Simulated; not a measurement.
# RbCu2Os: a trial structure relaxed, part 3 of 3

Where does this trial cell of RbCu2Os go when cell and atoms are let free?

DFT PBE, scalar-relativistic, plane waves, PAW. The steps go on from the part before.

## Step 5: Final relaxation

The end of the coarse run is made exact in the group found at a tolerance of 0.06 Å and reduced to its primitive cell.

Contents of input.yaml:

```yaml
crystal:
  lattice:
    - [2.8415773781, 0.0, 0.0]
    - [-1.4207886891, 2.4608781963, 0.0]
    - [0.0, 0.0, 10.197076947]
  atoms:
    - { symbol: Rb, position: [0.3333333333, 0.6666666667, 0.0] }
    - { symbol: Cu, position: [0.0, 0.0, 0.7006017376] }
    - { symbol: Cu, position: [0.0, 0.0, 0.2993982624] }
    - { symbol: Os, position: [0.6666666667, 0.3333333333, 0.5] }
basis:
  ecutwfc: 420
kpoints:
  mp_grid: { grid: [18, 18, 6] }
hamiltonian:
  xc: pbe
scf:
  occupations: { method: gaussian, width: 0.1 }
output:
  forces: true
  stress: true
  eigenvalues: true
  write_density: true
  write_potential: true
  elf: true
  volumetric_format: npy
relax:
  adjacent_minimum: "off"
  f_tol: 0.01
  max_steps: 80
  cell: { stress_tol: 0.05 }
```

Started as:

```sh
> dft run input.yaml --threads 1 --pin off --max-ram 2560MiB --backend cpu --events-out ev --progress --plain --runs-dir out
```

Standard output:

```text
Warning: RAYON_NUM_THREADS=1 ignored (pool sized by the plan → 1); use --threads N
Engine: dft, aarch64-unknown-linux-gnu
Pseudopotentials: kind: paw
Pseudopotential: Rb, paw, valence charge 9, recommended cutoff 420 eV (normal), Rb.paw
Pseudopotential: Cu, paw, valence charge 19, recommended cutoff 420 eV (normal), Cu.paw
Pseudopotential: Os, paw, valence charge 16, recommended cutoff 420 eV (normal), Os.paw
Functional definition: PBE
  parameter kappa = 0.804
  parameter beta = 0.06672455060314922
  exchange = pbe_x(kappa = kappa, mu = beta*pi^2/3)
  correlation = pbe_c(beta = beta)
Crystal: 4 atoms, lattice volume = 71.306 Å³
Basis set: ecut = 420 eV, 1415 PW (Γ), exchange–correlation on 40×40×144 points (8 copies of the dense FFT grid, shifted against one another)
Bands: 38, of which v1, the nominal top of the filled ones, is band 32 counted from 1 (31 counted from 0)
Symmetry: 12 space group operations
Space group: P-6m2 (ITA 187), of the structure as read, at distance tolerance 4.1e-5 Å
k-points: 148 of 1944 (time reversal used)
Non-local potential: Rb, projectors of the file, l = 0: 3, l = 1: 2, l = 2: 2
Non-local potential: Cu, projectors of the file, l = 0: 3, l = 1: 2, l = 2: 3, l = 3: 1
Non-local potential: Os, projectors of the file, l = 0: 3, l = 1: 2, l = 2: 2, l = 3: 1
PAW form: soft (Blöchl's): semilocal exchange-correlation on the pseudo side does not see the compensation charge
PAW one-centre angular grid: Rb, 110 points (default); XC on 64 Gauss nodes
PAW one-centre angular grid: Cu, 590 points (default); XC on 64 Gauss nodes
PAW one-centre angular grid: Os, 590 points (default); XC on 64 Gauss nodes
Initial density: superposition of atomic densities (neutral atoms: chi_scale 0, normalization atom), corrected by the library's trained network
Initial wavefunctions: pseudopotential atomic-orbital guess
Functional: x = pbe(κ = 0.804, μ = 0.2195149727645171), c = pbe(β = 0.06672455060314922)
SCF iter   1: F=—  HF=-27898.707519 eV  |F-HF|=—  |Δ(HF+E_count)|=         —  Δρ=3.94e-2  dr2=1.20e1  ethr=1.77e-3  ⟨swp⟩=6.4  Hψ=23805  notcnv=0
preconditioner: auto → Kerker (q_TF=auto, 2.673 Å⁻¹)  [metal: Δε(μ)=0.008 eV  Ē_g=7.170 eV  σ=0.100 eV  W_gap=0.05  n_scr=26 (ndim 8)  ℏωp=26.7 eV  f_vac=0.000  D(μ)=3.65/eV (n_scr^D=38)]
SCF iter   2: F=—  HF=-27898.364852 eV  |F-HF|=—  |Δ(HF+E_count)|=   3.43e-1  Δρ=1.71e-2  dr2=3.33e0  ethr=1.77e-3  ⟨swp⟩=2.0  Hψ=7408  notcnv=0  defer=123
SCF iter   3: F=—  HF=-27898.240314 eV  |F-HF|=—  |Δ(HF+E_count)|=   1.25e-1  Δρ=8.38e-3  dr2=7.28e-2  ethr=1.77e-3  ⟨swp⟩=2.0  Hψ=6188  notcnv=0  defer=127
SCF iter   4: F=—  HF=-27898.231141 eV  |F-HF|=—  |Δ(HF+E_count)|=   9.17e-3  Δρ=3.39e-3  dr2=6.57e-3  ethr=1.16e-4  ⟨swp⟩=2.1  Hψ=8387  notcnv=0  defer=141
SCF iter   5: F=—  HF=-27898.229930 eV  |F-HF|=—  |Δ(HF+E_count)|=   1.21e-3  Δρ=1.48e-3  dr2=2.53e-3  ethr=1.04e-5  ⟨swp⟩=2.0  Hψ=8840  notcnv=0  defer=141
SCF iter   6: F=—  HF=-27898.229796 eV  |F-HF|=—  |Δ(HF+E_count)|=   1.34e-4  Δρ=2.75e-4  dr2=8.02e-5  ethr=4.02e-6  ⟨swp⟩=1.0  Hψ=5499  notcnv=0  defer=141
SCF iter   7: F=—  HF=-27898.229803 eV  |F-HF|=—  |Δ(HF+E_count)|=   6.84e-6  Δρ=1.21e-4  dr2=1.36e-5  ethr=1.27e-7  ⟨swp⟩=2.4  Hψ=8574  notcnv=0  defer=141
SCF iter   8: F=—  HF=-27898.229803 eV  |F-HF|=—  |Δ(HF+E_count)|=   4.92e-7  Δρ=2.66e-5  dr2=1.05e-6  ethr=2.16e-8  ⟨swp⟩=2.1  Hψ=7599  notcnv=0  defer=141
SCF iter   9: F=—  HF=-27898.229803 eV  |F-HF|=—  |Δ(HF+E_count)|=   1.17e-7  Δρ=1.17e-5  dr2=2.63e-7  ethr=1.66e-9  ⟨swp⟩=2.0  Hψ=8198  notcnv=0  defer=141
SCF iter  10: F=-27898.229803 eV  HF=-27898.229803 eV  |F-HF|=1.34e-8  |Δ(HF+E_count)|=   4.55e-9  Δρ=2.80e-6  dr2=1.26e-8  ethr=1.59e-10  ⟨swp⟩=12.4  Hψ=37727  notcnv=0
SCF 1 converged in 10 iterations: F = -27898.229803 eV  dr2 = 1.26e-8
relax step   1: F+E_penalty+E_count = -27898.22980319 eV  Δ(F+E_penalty+E_count) = +0.000e0 eV  max|allowed force component| = 1.035e-2 eV/Å  Δτ_max = 0.0000 Å  P = +0.098 GPa  Ω = 71.306 Å³  (10 SCF iters, dr2 threshold 1.00e-7 eV, accepted)
Crystal: 4 atoms, lattice volume = 70.277 Å³
Basis set: ecut = 420 eV, 1401 PW (Γ), exchange–correlation on 40×40×144 points (8 copies of the dense FFT grid, shifted against one another)
Initial density: handed on by an earlier stage of this run
Initial wavefunctions: those handed on with the density
iter 1 solved again at ethr=4.02e-5 eV; its pass at ethr=3.10e-3 eV (dr2=2.53e-2 eV) is discarded
SCF iter   1: F=—  HF=-27898.235504 eV  |F-HF|=—  |Δ(HF+E_count)|=         —  Δρ=6.42e-3  dr2=2.54e-2  ethr=4.02e-5  ⟨swp⟩=2.0  Hψ=27648  notcnv=0
preconditioner: auto → Kerker (q_TF=auto, 2.679 Å⁻¹)  [metal: Δε(μ)=0.008 eV  Ē_g=7.364 eV  σ=0.100 eV  W_gap=0.05  n_scr=26 (ndim 8)  ℏωp=26.9 eV  f_vac=0.000  D(μ)=5.12/eV (n_scr^D=64)]
SCF iter   2: F=—  HF=-27898.231411 eV  |F-HF|=—  |Δ(HF+E_count)|=   4.09e-3  Δρ=2.91e-3  dr2=6.40e-3  ethr=4.02e-5  ⟨swp⟩=1.0  Hψ=5625  notcnv=0
SCF iter   3: F=—  HF=-27898.230139 eV  |F-HF|=—  |Δ(HF+E_count)|=   1.27e-3  Δρ=1.50e-3  dr2=2.08e-3  ethr=1.02e-5  ⟨swp⟩=2.0  Hψ=7229  notcnv=0
SCF iter   4: F=—  HF=-27898.229906 eV  |F-HF|=—  |Δ(HF+E_count)|=   2.33e-4  Δρ=4.01e-4  dr2=1.96e-4  ethr=3.30e-6  ⟨swp⟩=2.1  Hψ=7190  notcnv=0
SCF iter   5: F=—  HF=-27898.229890 eV  |F-HF|=—  |Δ(HF+E_count)|=   1.56e-5  Δρ=6.81e-5  dr2=5.93e-6  ethr=3.11e-7  ⟨swp⟩=1.9  Hψ=7138  notcnv=0
SCF iter   6: F=—  HF=-27898.229893 eV  |F-HF|=—  |Δ(HF+E_count)|=   2.72e-6  Δρ=3.58e-5  dr2=1.43e-6  ethr=9.42e-9  ⟨swp⟩=2.0  Hψ=8433  notcnv=0
SCF iter   7: F=—  HF=-27898.229893 eV  |F-HF|=—  |Δ(HF+E_count)|=   1.94e-7  Δρ=1.26e-5  dr2=1.27e-7  ethr=6.35e-10  ⟨swp⟩=11.6  Hψ=46465  notcnv=0
SCF iter   8: F=-27898.229893 eV  HF=-27898.229893 eV  |F-HF|=7.43e-9  |Δ(HF+E_count)|=   7.68e-9  Δρ=3.48e-6  dr2=1.48e-8  ethr=2.01e-10  ⟨swp⟩=9.0  Hψ=38078  notcnv=0
SCF 2 converged in 8 iterations: F = -27898.229893 eV  dr2 = 1.48e-8
relax step   2: F+E_penalty+E_count = -27898.22989266 eV  Δ(F+E_penalty+E_count) = -8.946e-5 eV  max|allowed force component| = 1.641e-1 eV/Å  Δτ_max = 0.0424 Å  P = +0.357 GPa  Ω = 70.277 Å³  energy of the carried Pulay correction = +3.290e-4 eV  (8 SCF iters, dr2 threshold 4.00e-7 eV, rejected (line search))
Crystal: 4 atoms, lattice volume = 71.218 Å³
iter 1 solved again at ethr=2.72e-4 eV; its pass at ethr=3.10e-3 eV (dr2=1.71e-1 eV) is discarded
SCF iter   1: F=—  HF=-27898.246760 eV  |F-HF|=—  |Δ(HF+E_count)|=         —  Δρ=6.37e-3  dr2=1.71e-1  ethr=2.72e-4  ⟨swp⟩=1.0  Hψ=25505  notcnv=0
preconditioner: auto → Kerker (q_TF=auto, 2.673 Å⁻¹)  [metal: Δε(μ)=0.007 eV  Ē_g=7.391 eV  σ=0.100 eV  W_gap=0.04  n_scr=26 (ndim 8)  ℏωp=26.8 eV  f_vac=0.000  D(μ)=5.45/eV (n_scr^D=64)]
SCF iter   2: F=—  HF=-27898.240397 eV  |F-HF|=—  |Δ(HF+E_count)|=   6.36e-3  Δρ=3.26e-3  dr2=5.43e-2  ethr=2.72e-4  ⟨swp⟩=1.0  Hψ=5624  notcnv=0
SCF iter   3: F=—  HF=-27898.237812 eV  |F-HF|=—  |Δ(HF+E_count)|=   2.59e-3  Δρ=1.65e-3  dr2=2.88e-3  ethr=8.61e-5  ⟨swp⟩=1.0  Hψ=5624  notcnv=0
SCF iter   4: F=—  HF=-27898.237472 eV  |F-HF|=—  |Δ(HF+E_count)|=   3.40e-4  Δρ=4.64e-4  dr2=1.60e-4  ethr=4.57e-6  ⟨swp⟩=2.0  Hψ=7148  notcnv=0
SCF iter   5: F=—  HF=-27898.237451 eV  |F-HF|=—  |Δ(HF+E_count)|=   2.20e-5  Δρ=8.08e-5  dr2=1.27e-5  ethr=2.53e-7  ⟨swp⟩=2.0  Hψ=8574  notcnv=0
SCF iter   6: F=—  HF=-27898.237445 eV  |F-HF|=—  |Δ(HF+E_count)|=   5.14e-6  Δρ=3.10e-5  dr2=1.58e-6  ethr=2.01e-8  ⟨swp⟩=2.1  Hψ=8750  notcnv=0
SCF iter   7: F=—  HF=-27898.237446 eV  |F-HF|=—  |Δ(HF+E_count)|=   4.99e-7  Δρ=1.20e-5  dr2=1.47e-7  ethr=2.51e-9  ⟨swp⟩=2.3  Hψ=8620  notcnv=0
SCF iter   8: F=—  HF=-27898.237446 eV  |F-HF|=—  |Δ(HF+E_count)|=   5.73e-9  Δρ=3.52e-6  dr2=1.95e-8  ethr=2.34e-10  ⟨swp⟩=2.0  Hψ=8706  notcnv=0
SCF iter   9: F=—  HF=-27898.237446 eV  |F-HF|=—  |Δ(HF+E_count)|=   2.02e-9  Δρ=1.04e-6  dr2=2.77e-9  ethr=3.10e-11  ⟨swp⟩=2.2  Hψ=8129  notcnv=0
SCF iter  10: F=—  HF=-27898.237446 eV  |F-HF|=—  |Δ(HF+E_count)|=  6.91e-11  Δρ=3.98e-7  dr2=3.19e-10  ethr=4.40e-12  ⟨swp⟩=1.7  Hψ=5926  notcnv=0
SCF iter  11: F=—  HF=-27898.237446 eV  |F-HF|=—  |Δ(HF+E_count)|=  1.09e-11  Δρ=1.88e-7  dr2=3.73e-11  ethr=1.00e-12  ⟨swp⟩=6.8  Hψ=28230  notcnv=0
SCF iter  12: F=-27898.237446 eV  HF=-27898.237446 eV  |F-HF|=1.46e-11  |Δ(HF+E_count)|=    0.00e0  Δρ=1.19e-7  dr2=1.07e-11  ethr=1.00e-12  ⟨swp⟩=6.0  Hψ=25555  notcnv=0
SCF 3 converged in 12 iterations: F = -27898.237446 eV  dr2 = 1.07e-11
relax step   3: F+E_penalty+E_count = -27898.23744588 eV  Δ(F+E_penalty+E_count) = -7.643e-3 eV  max|allowed force component| = 1.781e-2 eV/Å  Δτ_max = 0.0060 Å  P = +0.034 GPa  Ω = 71.218 Å³  energy of the carried Pulay correction = +2.793e-5 eV  (12 SCF iters, accepted)
[... 10 lines left out ...]
relax step   4: F+E_penalty+E_count = -27898.23781945 eV  Δ(F+E_penalty+E_count) = -3.736e-4 eV  max|allowed force component| = 1.164e-2 eV/Å  Δτ_max = 0.0039 Å  P = +0.128 GPa  Ω = 71.245 Å³  energy of the carried Pulay correction = +1.946e-5 eV  (6 SCF iters, dr2 threshold 2.13e-7 eV, accepted)
[... 11 lines left out ...]
relax step   5: F+E_penalty+E_count = -27898.23780372 eV  Δ(F+E_penalty+E_count) = +1.573e-5 eV  max|allowed force component| = 4.499e-3 eV/Å  Δτ_max = 0.0005 Å  P = -0.075 GPa  Ω = 71.373 Å³  energy of the carried Pulay correction = -2.143e-5 eV  (7 SCF iters, dr2 threshold 4.49e-8 eV, accepted)
[... 10 lines left out ...]
relax step   6: F+E_penalty+E_count = -27898.23783352 eV  Δ(F+E_penalty+E_count) = -2.980e-5 eV  max|allowed force component| = 8.869e-5 eV/Å  Δτ_max = 0.0001 Å  P = -0.000 GPa  Ω = 71.320 Å³  energy of the carried Pulay correction = -4.443e-6 eV  (6 SCF iters, dr2 threshold 1.64e-8 eV, accepted)
Initial wavefunctions: pseudopotential atomic-orbital guess (no wavefunctions were taken with the density)
iter 1 solved again at ethr=1.73e-5 eV; its pass at ethr=3.10e-3 eV (dr2=1.09e-2 eV) is discarded
SCF iter   1: F=—  HF=-27898.237606 eV  |F-HF|=—  |Δ(HF+E_count)|=         —  Δρ=2.21e-4  dr2=9.79e-7  ethr=1.73e-5  ⟨swp⟩=2.1  Hψ=32297  notcnv=0
eigensolver tolerance schedule: the retry pair's looser diagonalisation over-reported the residual by 11100.42 of it (diagonalisation noise at an unbounded share of the residual, at the tolerance the schedule requests for it); recorded, not acted on — ethr = c·dr2/N_el stays at c = 1.0e-1
preconditioner: auto → Kerker (q_TF=auto, 2.672 Å⁻¹)  [metal: Δε(μ)=0.002 eV  Ē_g=7.350 eV  σ=0.100 eV  W_gap=0.01  n_scr=26 (ndim 8)  ℏωp=26.7 eV  f_vac=0.000  D(μ)=5.24/eV (n_scr^D=64)]
SCF iter   2: F=—  HF=-27898.237744 eV  |F-HF|=—  |Δ(HF+E_count)|=   1.37e-4  Δρ=1.13e-4  dr2=2.55e-7  ethr=1.55e-9  ⟨swp⟩=3.8  Hψ=14554  notcnv=0
SCF iter   3: F=—  HF=-27898.237788 eV  |F-HF|=—  |Δ(HF+E_count)|=   4.45e-5  Δρ=1.91e-5  dr2=1.13e-8  ethr=4.05e-10  ⟨swp⟩=2.1  Hψ=7041  notcnv=0
SCF iter   4: F=—  HF=-27898.237789 eV  |F-HF|=—  |Δ(HF+E_count)|=   1.27e-6  Δρ=2.59e-6  dr2=2.93e-9  ethr=1.79e-11  ⟨swp⟩=2.0  Hψ=10314  notcnv=0
SCF iter   5: F=—  HF=-27898.237789 eV  |F-HF|=—  |Δ(HF+E_count)|=   1.80e-9  Δρ=5.40e-7  dr2=1.02e-10  ethr=4.66e-12  ⟨swp⟩=2.0  Hψ=7127  notcnv=0
SCF iter   6: F=-27898.237789 eV  HF=-27898.237789 eV  |F-HF|=0.00e0  |Δ(HF+E_count)|=  4.66e-10  Δρ=1.97e-7  dr2=3.15e-11  ethr=1.00e-12  ⟨swp⟩=6.5  Hψ=28366  notcnv=0
SCF 7 converged in 6 iterations: F = -27898.237789 eV  dr2 = 3.15e-11
relax step   7: F+E_penalty+E_count = -27898.23778946 eV  Δ(F+E_penalty+E_count) = +4.405e-5 eV  max|allowed force component| = 1.322e-4 eV/Å  Δτ_max = 0.0000 Å  P = +0.000 GPa  Ω = 71.320 Å³  stress off target by 6.49e-3 GPa  SCF on the basis re-selected at this cell (its energy is not comparable with the rows above)  (6 SCF iters)
basis re-selected at this cell: Δ(F+E_penalty+E_count) = +4.405e-5 eV, ΔP = +0.001 GPa vs the last step (what re-selecting the basis moved, of the pressure what is left beyond the Pulay correction that the steps carried, after the strain that the cell walked since its last selection, with what the two solves' SCF thresholds leave and, on support functions, any second-order correction that the steps lacked; it is no measure of the basis error at this ecutwfc). This SCF's stress stands 6.49e-3 GPa from its target on what of the cell is left free (relax.cell.stress_tol is 5.00e-2 GPa) and its largest allowed force component is 1.32e-4 eV/Å (relax.f_tol is 1.00e-2 eV/Å): within both
SCF converged after 6 iterations
Free energy (F): -27898.237789 eV
Harris-Foulkes:  -27898.237789 eV  (|F-HF|=0.00e0)
Internal energy: -27898.211604 eV  (E = F + TS)
E sigma→0 (E₀):  -27898.224697 eV
Entropy (-TS):   -0.026186 eV (-6.546 meV/atom)
Fermi energy:    14.406008 eV
--- Per-component energies (eV) ---
  E_band       = -1059.428051
  E_kinetic    = 1354.128173
  E_local      = -15128.020053  (includes V_loc(G=0)·N_el)
  E_nonlocal   = 951.119778
  E_hartree    = 6781.771597
  E_xc         = -574.805029
  E_vxc        = -649.986845  (∫ρ·V_xc dr)
  E_paw        = -14955.525164  (= ΣΔE_a)
  E_vpaw       = -1150.212107  (= ΣTr[D̂ρ^β])
  E_aug_tail   = 0.000472  (compensation charges beyond the density's cutoff)
  E_ewald      = -6326.881379
  E_smearing   = -0.026186  (= −TS)
  E_closure    = 0.000000  (closes the sum)
  Σ components = -27898.237789   (vs F -27898.237789, Δ=0.00e0)
--- Forces (eV/Å), atoms counted from 1 ---
  atom   1  Rb    -0.00000000    -0.00000000     0.00000000
  atom   2  Cu    -0.00000000    -0.00000000     0.00013216
  atom   3  Cu    -0.00000000    -0.00000000    -0.00013216
  atom   4  Os     0.00000000     0.00000000     0.00000000
  max |Σ_I F_I| component: 1.31e-16 eV/Å
--- Stress (GPa, compression-positive) ---
       -0.002547       0.000000       0.000000
        0.000000      -0.002547       0.000000
        0.000000       0.000000       0.006490
  P = ⅓ Tr σ = 0.0005 GPa (0.005 kbar)
--- Band table (eV; the first three rows and the last of 148) ---
  k-point 0: bands = ["-98.1449", "-98.1449", "-71.7128", "-55.6047", "-55.6045", "-55.4570", "-55.4570", "-55.4570", "-55.4570", "-31.1308", "-30.8666", "-30.8666", "-16.5630", "-0.2534", "2.7663", "2.7663", "5.8499", "8.8350", "9.0033", "11.5227", "11.5227", "11.5284", "11.5284", "11.5500", "11.5546", "11.7546", "11.7546", "11.9732", "11.9732", "12.6667", "13.0662", "13.0662", "15.0118", "15.0118", "15.2729", "15.9050", "19.6325", "19.6325"]
  k-point 1: bands = ["-98.1449", "-98.1449", "-71.7128", "-55.6048", "-55.6045", "-55.4570", "-55.4570", "-55.4570", "-55.4570", "-31.1309", "-30.8666", "-30.8666", "-16.5630", "-0.2536", "2.7663", "2.7663", "5.8621", "8.7169", "9.0732", "11.4146", "11.5228", "11.5228", "11.5286", "11.5286", "11.7543", "11.7543", "11.7582", "11.9731", "11.9731", "12.7702", "13.0663", "13.0663", "14.9980", "15.0118", "15.0118", "15.9569", "19.6324", "19.6324"]
  k-point 2: bands = ["-98.1449", "-98.1448", "-71.7128", "-55.6048", "-55.6045", "-55.4570", "-55.4570", "-55.4569", "-55.4569", "-31.1308", "-30.8666", "-30.8666", "-16.5630", "-0.2540", "2.7663", "2.7663", "5.8870", "8.5620", "9.1350", "11.3506", "11.5229", "11.5229", "11.5291", "11.5291", "11.7538", "11.7538", "11.9256", "11.9729", "11.9729", "13.0663", "13.0663", "13.1262", "14.3969", "15.0120", "15.0120", "16.0071", "19.6324", "19.6324"]
  k-point 147: bands = ["-98.1431", "-98.1431", "-71.6790", "-55.6023", "-55.6022", "-55.4711", "-55.4710", "-55.4709", "-55.4709", "-31.1867", "-31.1830", "-31.0611", "-14.9558", "-1.4089", "-1.3957", "1.3597", "10.0634", "10.3422", "10.4624", "10.4831", "10.8043", "11.4733", "11.5398", "11.6062", "11.6091", "11.6287", "12.6440", "12.8219", "12.8443", "13.2980", "14.1117", "15.6188", "16.3305", "17.5931", "18.1629", "18.1729", "18.6862", "18.6962"]
--- Relaxed structure (6 steps of the walk, 5 accepted, 1 SCFs on fresh bases) ---
  F+E_penalty+E_count = -27898.23778946 eV   max|allowed force component| = 1.322e-4 eV/Å   (the final SCF, on the basis selected at the relaxed cell)
  cell:  # Å, volume = 71.3199 Å³
    - [2.864212366468217, 2.909735495962195e-11, 0.0]
    - [-1.4321061832593074, 2.4804806711804708, 0.0]
    - [0.0, 0.0, 10.038514585849196]
  atoms:
    - { symbol: Rb, position: [0.33333333333333337, 0.6666666666666667, -1.0632480054046066e-20] }
    - { symbol: Cu, position: [1.6151518553301174e-34, -2.869604007824853e-34, 0.7008724806232177] }
    - { symbol: Cu, position: [-1.9996103007427174e-34, -2.86960400778245e-34, 0.29912751937678217] }
    - { symbol: Os, position: [0.6666666666666667, 0.33333333333333337, 0.5] }
```

Wall time 4.7 min (1 thread of Arm Neoverse V2, shared host); peak memory 0.56 GiB.

Relaxation path:

| step | energy from step 1 (eV/cell) | largest force component (eV/Å) | pressure (GPa) | volume (Å³) |
| --- | --- | --- | --- | --- |
| 1 | 0.0000 | 0.0104 | 0.10 | 71.31 |
| 2 | -0.0001 | 0.1641 | 0.36 | 70.28 |
| 3 | -0.0076 | 0.0178 | 0.03 | 71.22 |
| 4 | -0.0080 | 0.0116 | 0.13 | 71.24 |
| 5 | -0.0080 | 0.0045 | -0.07 | 71.37 |
| 6 | -0.0080 | 0.0001 | 0.00 | 71.32 |
| 7 | -0.0080 | 0.0001 | 0.00 | 71.32 |

Step 1 is the start. Step 7 repeats the geometry before it on a plane-wave basis chosen anew for that cell, so its energy need not be comparable with the rows above. Step 2 was tried and not accepted.

|  | before | after | change |
| --- | --- | --- | --- |
| a (Å) | 2.842 | 2.864 | +0.8 % |
| b (Å) | 2.842 | 2.864 | +0.8 % |
| c (Å) | 10.197 | 10.039 | -1.6 % |
| volume (Å³/atom) | 17.83 | 17.83 | 0.0 % |
| shortest distance (Å) | 2.622 | 2.608 | -0.5 % |
| space group (0.01 Å) | P-6m2 | P-6m2 | same |

The run keeps the 12 symmetry operations of the start, so it could not have lowered the symmetry.

Density in a lattice plane of the grid's cell (edges 2.86 and 10.04 Å, at 1.000 of the third edge), which holds Cu.

Values in e/Å³, 12 rows by 6 columns:
```
 0.06  0.10  0.21  0.30  0.21  0.10
 0.15  0.12  0.09  0.08  0.09  0.12
 9.85  2.54  0.26  0.14  0.26  2.54
23.14  4.95  0.35  0.19  0.35  4.95
 0.30  0.31  0.35  0.39  0.35  0.31
 0.29  0.39  0.89  1.55  0.88  0.39
 0.30  0.31  0.35  0.39  0.35  0.31
23.14  4.95  0.35  0.19  0.35  4.95
 9.85  2.54  0.26  0.14  0.26  2.54
 0.15  0.12  0.09  0.08  0.09  0.12
 0.06  0.10  0.21  0.30  0.21  0.10
 0.08  0.23  0.76  1.17  0.76  0.23
```
Columns run along the first of these edges and rows up along the second, over one cell in 6 and 12 even steps from the bottom left corner. Atoms in the plane (fractional): Cu at (0.00, 0.70), Cu at (1.00, 0.30).

ELF in the same plane.

Ten even steps from '0' (0.03) to '9' (0.91):
```
017871
001210
321012
212221
421212
941214
321212
122222
332223
333433
332223
122222
321212
941214
421212
212221
321012
001210
017871
028982
```
Columns run along the first of these edges and rows up along the second, over one cell in 6 and 20 even steps from the bottom left corner. Atoms in the plane (fractional): Cu at (0.00, 0.70), Cu at (1.00, 0.30).

Both are smooth fields of the valence electrons: close to the nuclei they are not physical.

## Step 6: Results

What follows sums up all 3 parts. Changes of volume or cell count from the first structure of part 1.

| quantity | value |
| --- | --- |
| symmetry at the end (tolerance 0.05 Å) | space group P-6m2 (No. 187) |
| conventional cell | a = 2.864 Å, b = 2.864 Å, c = 10.039 Å, α = 90.00°, β = 90.00°, γ = 120.00° |
| volume | 17.83 Å³/atom |
| energy over the elements | +1.01 eV/atom |
| gap on the mesh | none (metal) |

The space group P-6m2 (No. 187) is kept, and the volume per atom shrinks by 43.5 % from the first guess. The formation energy is positive, so the separate elements lie lower. No finished test with a distortion of lower symmetry is shown, so the end may be a saddle point. Spin-orbit coupling is left out for Os. Other magnetic orders were not searched.
